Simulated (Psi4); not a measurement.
# C2H2BF+ (SMILES [CH+]=[C]BF) at UB3LYP/def2-SVPD, part 2 of 2

Psi4 1.11.

### Step 3. Singlet [C2H2BF]2+ at the same level

The input, c2h2bf.xyz:

```xyz
6
C2H2BF
C     -0.487740     0.880300    -1.230320
C     -0.112030     0.212570    -0.284970
B      0.331970    -0.634170     0.866950
F      0.028170    -1.802160     1.248600
H     -0.908920     1.338300    -2.097670
H      1.148550     0.005160     1.497400
```

The input, run.py:

```python
import psi4

psi4.set_memory(1600000000)
psi4.set_num_threads(1)
psi4.core.set_output_file('run.log', False)

with open('c2h2bf.xyz') as f:
    atoms = ''.join(f.readlines()[2:])
molecule = psi4.geometry('2 1\n' + atoms + 'symmetry c1\nno_reorient\nno_com')

psi4.set_options({
    'reference': 'rks',
    'puream': True,
    'e_convergence': 1e-09,
    'd_convergence': 1e-08,
    'scf_type': 'pk',
    'dft_radial_points': 99,
    'dft_spherical_points': 590,
})

e_tot, wfn = psi4.gradient("b3lyp/def2-SVPD", return_wfn=True)
psi4.oeprop(wfn, "QUADRUPOLE", "MULLIKEN_CHARGES", "LOWDIN_CHARGES")
print('gradient / Eh bohr^-1')
print(e_tot.np.round(6))
print(f'energy = {wfn.energy():.10f} Eh')
for k, v in sorted(psi4.core.scalar_variables().items()):
    print(f'{k:45s} {v:18.10f}')
```

The run is started by

```bash
$ python run.py
```

run.log:

```text
gradient() will perform analytic gradient computation.

   => Loading Basis Set <=

    Name: DEF2-SVPD
    Role: ORBITAL
    Keyword: BASIS

         ---------------------------------------------------------
                                   SCF
                              RKS Reference
                        1 Threads,   1525 MiB Core
         ---------------------------------------------------------

  ==> Geometry <==

    Molecular point group: c1
    Full point group: C1

    Geometry (in Angstrom), charge = 2, multiplicity = 1:

       Center              X                  Y                   Z               Mass
    ------------   -----------------  -----------------  -----------------  -----------------
         C           -0.487740000000     0.880300000000    -1.230320000000    12.000000000000
         C           -0.112030000000     0.212570000000    -0.284970000000    12.000000000000
         B            0.331970000000    -0.634170000000     0.866950000000    11.009305360000
         F            0.028170000000    -1.802160000000     1.248600000000    18.998403162730
         H           -0.908920000000     1.338300000000    -2.097670000000     1.007825032230
         H            1.148550000000     0.005160000000     1.497400000000     1.007825032230

  Running in c1 symmetry.

  Rotational constants: A =      1.84939  B =      0.12147  C =      0.11398 [cm^-1]
  Rotational constants: A =  55443.37248  B =   3641.48534  C =   3417.06492 [MHz]
  Nuclear repulsion =   82.962162578352419

  Charge       = 2
  Multiplicity = 1
  Electrons    = 26
  Nalpha       = 13
  Nbeta        = 13

  ==> Algorithm <==

  SCF Algorithm Type is PK.
  DIIS enabled.
  MOM disabled.
  Fractional occupation disabled.
  Guess Type is SAD.
  Energy threshold   = 1.00e-09
  Density threshold  = 1.00e-08
  Integral threshold = 1.00e-12

  ==> Primary Basis <==

  Basis Set: DEF2-SVPD
    Blend: DEF2-SVPD
    Number of shells: 41
    Number of basis functions: 99
    Number of Cartesian functions: 107
    Spherical Harmonics?: true
    Max angular momentum: 2

  ==> DFT Potential <==

   => LibXC <=

    Version 7.1.2

   => Composite Functional: B3LYP <=

    B3LYP Hyb-GGA Exchange-Correlation Functional

    Deriv               =              1
    GGA                 =           TRUE
    Meta                =          FALSE

    Exchange Hybrid     =           TRUE
    MP2 Hybrid          =          FALSE

   => Exchange Functionals <=

    0.0800   Slater exchange
    0.7200         Becke 88

   => Exact (HF) Exchange <=

    0.2000               HF

   => Correlation Functionals <=

    0.1900   Vosko, Wilk & Nusair (VWN5_RPA)
    0.8100   Lee, Yang & Parr

   => LibXC Density Thresholds  <==

    XC_HYB_GGA_XC_B3LYP:  1.00E-15

   => Molecular Quadrature <=

    Radial Scheme          =       TREUTLER
    Pruning Scheme         =           NONE
    Nuclear Scheme         =       TREUTLER

    Blocking Scheme        =         OCTREE
    BS radius alpha        =              1
    Pruning alpha          =              1
    Radial Points          =             99
    Spherical Points       =            590
    Total Points           =         338949
    Total Blocks           =           2496
    Max Points             =            256
    Max Functions          =             98
    Weights Tolerance      =       1.00E-15

  ==> Integral Setup <==

  Using in-core PK algorithm.
   Calculation information:
      Number of atoms:                   6
      Number of AO shells:              41
      Number of primitives:             69
      Number of atomic orbitals:       107
      Number of basis functions:        99

      Integral cutoff                 1.00e-12
      Number of threads:                 1

  Performing in-core PK
  Using 24507450 doubles for integral storage.
  We computed 356325 shell quartets total.
  Whereas there are 371091 unique shell quartets.

  ==> DiskJK: Disk-Based J/K Matrices <==

    J tasked:                  Yes
    K tasked:                  Yes
    wK tasked:                  No
    Memory [MiB]:              732
    Schwarz Cutoff:          1E-12

  Cached 33.3% of DFT collocation blocks in 0.282 [GiB].

  Minimum eigenvalue in the overlap matrix is 5.0529820615E-05.
  Reciprocal condition number of the overlap matrix is 6.5830313321E-06.
    Using symmetric orthogonalization.

  ==> Pre-Iterations <==

  SCF Guess: Superposition of Atomic Densities via on-the-fly atomic UHF (no occupation information).

   -------------------------
    Irrep   Nso     Nmo
   -------------------------
     A         99      99
   -------------------------
    Total      99      99
   -------------------------

  ==> Iterations <==

                        Total Energy        Delta E     RMS |[F,P]|

   @RKS iter SAD:  -201.25871592404775   -2.01259e+02   0.00000e+00
   @RKS iter   1:  -200.71814636938998    5.40570e-01   4.19953e-03 ADIIS/DIIS
   @RKS iter   2:  -200.35400997132695    3.64136e-01   7.81375e-03 ADIIS/DIIS
   @RKS iter   3:  -200.72798575842933   -3.73976e-01   4.47229e-03 ADIIS/DIIS
   @RKS iter   4:  -200.80261984581793   -7.46341e-02   2.14376e-03 ADIIS/DIIS
   @RKS iter   5:  -200.83162112257384   -2.90013e-02   5.94432e-04 ADIIS/DIIS
   @RKS iter   6:  -200.83318170657591   -1.56058e-03   2.46580e-04 ADIIS/DIIS
   @RKS iter   7:  -200.83344409690170   -2.62390e-04   5.65682e-05 DIIS
   @RKS iter   8:  -200.83347221091213   -2.81140e-05   8.85861e-06 DIIS
   @RKS iter   9:  -200.83347238506926   -1.74157e-07   6.25245e-06 DIIS
   @RKS iter  10:  -200.83347262118426   -2.36115e-07   1.92360e-06 DIIS
   @RKS iter  11:  -200.83347264458050   -2.33962e-08   5.37217e-08 DIIS
   @RKS iter  12:  -200.83347264459769   -1.71951e-11   4.55734e-08 DIIS
   @RKS iter  13:  -200.83347264461614   -1.84457e-11   9.67818e-09 DIIS
  Energy and wave function converged.

  ==> Post-Iterations <==

   Electrons on quadrature grid:
      Ntotal   =   26.0000002170 ; deviation = 2.170e-07

    Orbital Energies [Eh]
    ---------------------

    Doubly Occupied:

       1A    -25.247246     2A    -10.867982     3A    -10.834195
       4A     -7.401934     5A     -1.736407     6A     -1.377564
       7A     -1.155181     8A     -1.083375     9A     -1.051741
      10A     -1.014157    11A     -0.981331    12A     -0.895191
      13A     -0.894579

    Virtual:

      14A     -0.816855    15A     -0.604140    16A     -0.545377
      17A     -0.432709    18A     -0.348157    19A     -0.339535
      20A     -0.330366    21A     -0.286694    22A     -0.251921
      23A     -0.244058    24A     -0.234144    25A     -0.229644
      26A     -0.222602    27A     -0.203049    28A     -0.180243
      29A     -0.159543    30A     -0.139569    31A     -0.133770
      32A     -0.130950    33A     -0.119041    34A     -0.090898
      35A     -0.075541    36A     -0.069301    37A     -0.030506
      38A     -0.024152    39A     -0.021539    40A      0.005034
      41A      0.005796    42A      0.011596    43A      0.027293
      44A      0.035702    45A      0.049056    46A      0.057723
      47A      0.079574    48A      0.122397    49A      0.142645
      50A      0.151371    51A      0.158708    52A      0.189545
      53A      0.218204    54A      0.258526    55A      0.271415
      56A      0.273888    57A      0.305837    58A      0.352731
      59A      0.428344    60A      0.430946    61A      0.498332
      62A      0.519043    63A      0.542102    64A      0.557580
      65A      0.573682    66A      0.619045    67A      0.660509
      68A      0.694261    69A      0.713371    70A      0.768614
      71A      0.904423    72A      0.930391    73A      0.947489
      74A      0.984357    75A      1.096552    76A      1.100425
      77A      1.114955    78A      1.144147    79A      1.183296
      80A      1.281897    81A      1.332242    82A      1.374441
      83A      1.406157    84A      1.417690    85A      1.437645
      86A      1.475707    87A      1.525281    88A      1.692278
      89A      1.743072    90A      2.045809    91A      2.227853
      92A      2.283974    93A      2.402493    94A      2.816400
      95A      2.845138    96A      2.947982    97A      3.062483
      98A      3.247002    99A      3.460979

    Final Occupation by Irrep:
              A
    DOCC [    13 ]
    NA   [    13 ]
    NB   [    13 ]

  @RKS Final Energy:  -200.83347264461614

   => Energetics <=

    Nuclear Repulsion Energy =             82.9621625783524195
    One-Electron Energy =                -423.7909579156780637
    Two-Electron Energy =                 160.4584624212226061
    DFT Exchange-Correlation Energy =     -20.4631397285131129
    Empirical Dispersion Energy =           0.0000000000000000
    VV10 Nonlocal Energy =                  0.0000000000000000
    Total Energy =                       -200.8334726446161369

Computation Completed

Properties will be evaluated at   0.000000,   0.000000,   0.000000 [a0]

Properties computed using the SCF density matrix

 Multipole Moments:

 ------------------------------------------------------------------------------------
     Multipole            Electronic (a.u.)      Nuclear  (a.u.)        Total (a.u.)
 ------------------------------------------------------------------------------------

 L = 1.  Multiply by 2.5417464519 to convert [e a0] to [Debye]
 Dipole X            :          2.7941075           -2.7318070            0.0623006
 Dipole Y            :         22.5055578          -21.7122162            0.7933416
 Dipole Z            :        -11.5566991           11.1118542           -0.4448449
 Magnitude           :                                                    0.9116794

 ------------------------------------------------------------------------------------

	total time  =         10 seconds =       0.17 minutes

         ------------------------------------------------------------
                                   SCF GRAD
         ------------------------------------------------------------

  ==> Geometry <==

    Molecular point group: c1
    Full point group: C1

    Geometry (in Angstrom), charge = 2, multiplicity = 1:

       Center              X                  Y                   Z               Mass
    ------------   -----------------  -----------------  -----------------  -----------------
         C           -0.487740000000     0.880300000000    -1.230320000000    12.000000000000
         C           -0.112030000000     0.212570000000    -0.284970000000    12.000000000000
         B            0.331970000000    -0.634170000000     0.866950000000    11.009305360000
         F            0.028170000000    -1.802160000000     1.248600000000    18.998403162730
         H           -0.908920000000     1.338300000000    -2.097670000000     1.007825032230
         H            1.148550000000     0.005160000000     1.497400000000     1.007825032230

  Nuclear repulsion =   82.962162578352419

  ==> Basis Set <==

  Basis Set: DEF2-SVPD
    Blend: DEF2-SVPD
    Number of shells: 41
    Number of basis functions: 99
    Number of Cartesian functions: 107
    Spherical Harmonics?: true
    Max angular momentum: 2

  ==> DirectJKGrad: Integral-Direct SCF Gradients <==

    Gradient:                    1
    J tasked:                  Yes
    K tasked:                  Yes
    wK tasked:                  No
    Integrals threads:           1
    Schwarz Cutoff:          1E-12

  ==> DFT Potential <==

   => LibXC <=

    Version 7.1.2

   => Composite Functional: B3LYP <=

    B3LYP Hyb-GGA Exchange-Correlation Functional

    Deriv               =              1
    GGA                 =           TRUE
    Meta                =          FALSE

    Exchange Hybrid     =           TRUE
    MP2 Hybrid          =          FALSE

   => Exchange Functionals <=

    0.0800   Slater exchange
    0.7200         Becke 88

   => Exact (HF) Exchange <=

    0.2000               HF

   => Correlation Functionals <=

    0.1900   Vosko, Wilk & Nusair (VWN5_RPA)
    0.8100   Lee, Yang & Parr

   => LibXC Density Thresholds  <==

    XC_HYB_GGA_XC_B3LYP:  1.00E-15

   => Molecular Quadrature <=

    Radial Scheme          =       TREUTLER
    Pruning Scheme         =           NONE
    Nuclear Scheme         =       TREUTLER

    Blocking Scheme        =         OCTREE
    BS radius alpha        =              1
    Pruning alpha          =              1
    Radial Points          =             99
    Spherical Points       =            590
    Total Points           =         338949
    Total Blocks           =           2496
    Max Points             =            256
    Max Functions          =             98
    Weights Tolerance      =       1.00E-15

  -Total Gradient:
     Atom            X                  Y                   Z
    ------   -----------------  -----------------  -----------------
       1        0.027441080274    -0.060884140404     0.077417674299
       2       -0.050080021694     0.056240492506    -0.104029914624
       3        0.057131044148     0.062735206501     0.032563987312
       4       -0.011141090341    -0.006046212154    -0.010746648810
       5        0.012188517651    -0.014220477805     0.025561738344
       6       -0.035531167837    -0.037851417058    -0.020741110231

	total time  =          2 seconds =       0.03 minutes

Properties will be evaluated at   0.000000,   0.000000,   0.000000 [a0]
OEProp: No title given, name of density matrix used for the following properties is 'SCF density'

 Multipole Moments:

 ------------------------------------------------------------------------------------
     Multipole            Electronic (a.u.)      Nuclear  (a.u.)        Total (a.u.)
 ------------------------------------------------------------------------------------

 L = 1.  Multiply by 2.5417464519 to convert [e a0] to [Debye]
 Dipole X            :          2.7941075           -2.7318070            0.0623006
 Dipole Y            :         22.5055578          -21.7122162            0.7933416
 Dipole Z            :        -11.5566991           11.1118542           -0.4448449
 Magnitude           :                                                    0.9116794

 L = 2.  Multiply by 1.3450342976 to convert [e a0^2] to [Debye ang]
 Quadrupole XX       :        -24.8063317           15.0202957           -9.7860359
 Quadrupole XY       :         17.1093755          -19.4231653           -2.3137899
 Quadrupole XZ       :        -26.5707349           32.7610427            6.1903078
 Quadrupole YY       :       -142.7230771          135.5313451           -7.1917320
 Quadrupole YZ       :        109.4573580         -116.6377873           -7.1804292
 Quadrupole ZZ       :       -121.7725169          121.4191559           -0.3533610
 Traceless XX        :         71.6276436          -75.6366365           -4.0089929
 Traceless YY        :        -46.2891019           44.8744129           -1.4146890
 Traceless ZZ        :        -25.3385417           30.7622237            5.4236820

 ------------------------------------------------------------------------------------
  Mulliken Charges: (a.u.)
   Center  Symbol    Alpha    Beta     Spin     Total
       1     C     2.97293  2.97293  0.00000  0.05415
       2     C     2.39887  2.39887  0.00000  1.20225
       3     B     2.38191  2.38191  0.00000  0.23617
       4     F     4.49242  4.49242  0.00000  0.01516
       5     H     0.48532  0.48532  0.00000  0.02937
       6     H     0.26855  0.26855  0.00000  0.46290

   Total alpha = 13.00000, Total beta = 13.00000, Total charge =  2.00000

  Lowdin Charges: (a.u.)
   Center  Symbol    Alpha    Beta     Spin     Total
       1     C     2.66599  2.66599  0.00000  0.66801
       2     C     2.80720  2.80720  0.00000  0.38560
       3     B     2.28887  2.28887  0.00000  0.42225
       4     F     4.41941  4.41941  0.00000  0.16119
       5     H     0.45277  0.45277  0.00000  0.09447
       6     H     0.36576  0.36576  0.00000  0.26848

  Total alpha = 13.00000, Total beta = 13.00000, Total charge =  2.00000
```

On the terminal:

```text
gradient / Eh bohr^-1
[[ 0.027441 -0.060884  0.077418]
 [-0.05008   0.05624  -0.10403 ]
 [ 0.057131  0.062735  0.032564]
 [-0.011141 -0.006046 -0.010747]
 [ 0.012189 -0.01422   0.025562]
 [-0.035531 -0.037851 -0.020741]]
energy = -200.8334726446 Eh
CURRENT ENERGY                                   -200.8334726446
CURRENT REFERENCE ENERGY                         -200.8334726446
DD SOLVATION ENERGY                                 0.0000000000
DFT FUNCTIONAL TOTAL ENERGY                      -200.8334726446
DFT TOTAL ENERGY                                 -200.8334726446
DFT VV10 ENERGY                                     0.0000000000
DFT XC ENERGY                                     -20.4631397285
GRID ELECTRONS ALPHA                               13.0000001085
GRID ELECTRONS BETA                                13.0000001085
GRID ELECTRONS TOTAL                               26.0000002170
NUCLEAR REPULSION ENERGY                           82.9621625784
ONE-ELECTRON ENERGY                              -423.7909579157
PCM POLARIZATION ENERGY                             0.0000000000
PE ENERGY                                           0.0000000000
SCF ITERATION ENERGY                             -200.8334726446
SCF ITERATIONS                                     13.0000000000
SCF TOTAL ENERGY                                 -200.8334726446
TWO-ELECTRON ENERGY                               160.4584624212
XC GRID RADIAL POINTS                              99.0000000000
XC GRID SPHERICAL POINTS                          590.0000000000
XC GRID TOTAL POINTS                           338949.0000000000
```

It took 13 s on 1 thread of AMD EPYC 9R45 (Zen 5), shared host; peak memory 0.69 GiB.

### Step 4. Outcome

What follows sums up all 2 parts.

Level: UB3LYP/def2-SVPD.

```
                                            quantity          value
                       doublet C2H2BF+: total energy  -201.54612 Eh
 doublet C2H2BF+: HOMO energy (highest over α and β)      -16.25 eV
  doublet C2H2BF+: LUMO energy (lowest over α and β)      -13.52 eV
                               doublet C2H2BF+: ⟨S²⟩          0.757
           doublet C2H2BF+: largest force on an atom     2.601 eV/Å
                    singlet [C2H2BF]2+: total energy  -200.83347 Eh
                     singlet [C2H2BF]2+: HOMO energy      -24.34 eV
                     singlet [C2H2BF]2+: LUMO energy      -22.23 eV
                   singlet [C2H2BF]2+: HOMO–LUMO gap        2.11 eV
        singlet [C2H2BF]2+: largest force on an atom     6.604 eV/Å
vertical ionisation energy (to the singlet dication)      19.392 eV
```

**Reading.** Removing an electron at fixed nuclei costs 19.39 eV (447 kcal/mol). The largest force (doublet C2H2BF+) is 2.60 eV/Å: the shape isn't a stationary point for this species at this level. Only the singlet of the ionised species was computed; a triplet could lie lower. Mulliken charges (singlet [C2H2BF]2+) run from +0.02 on F4 to +1.20 on C2; in a basis this large or diffuse they mean little.
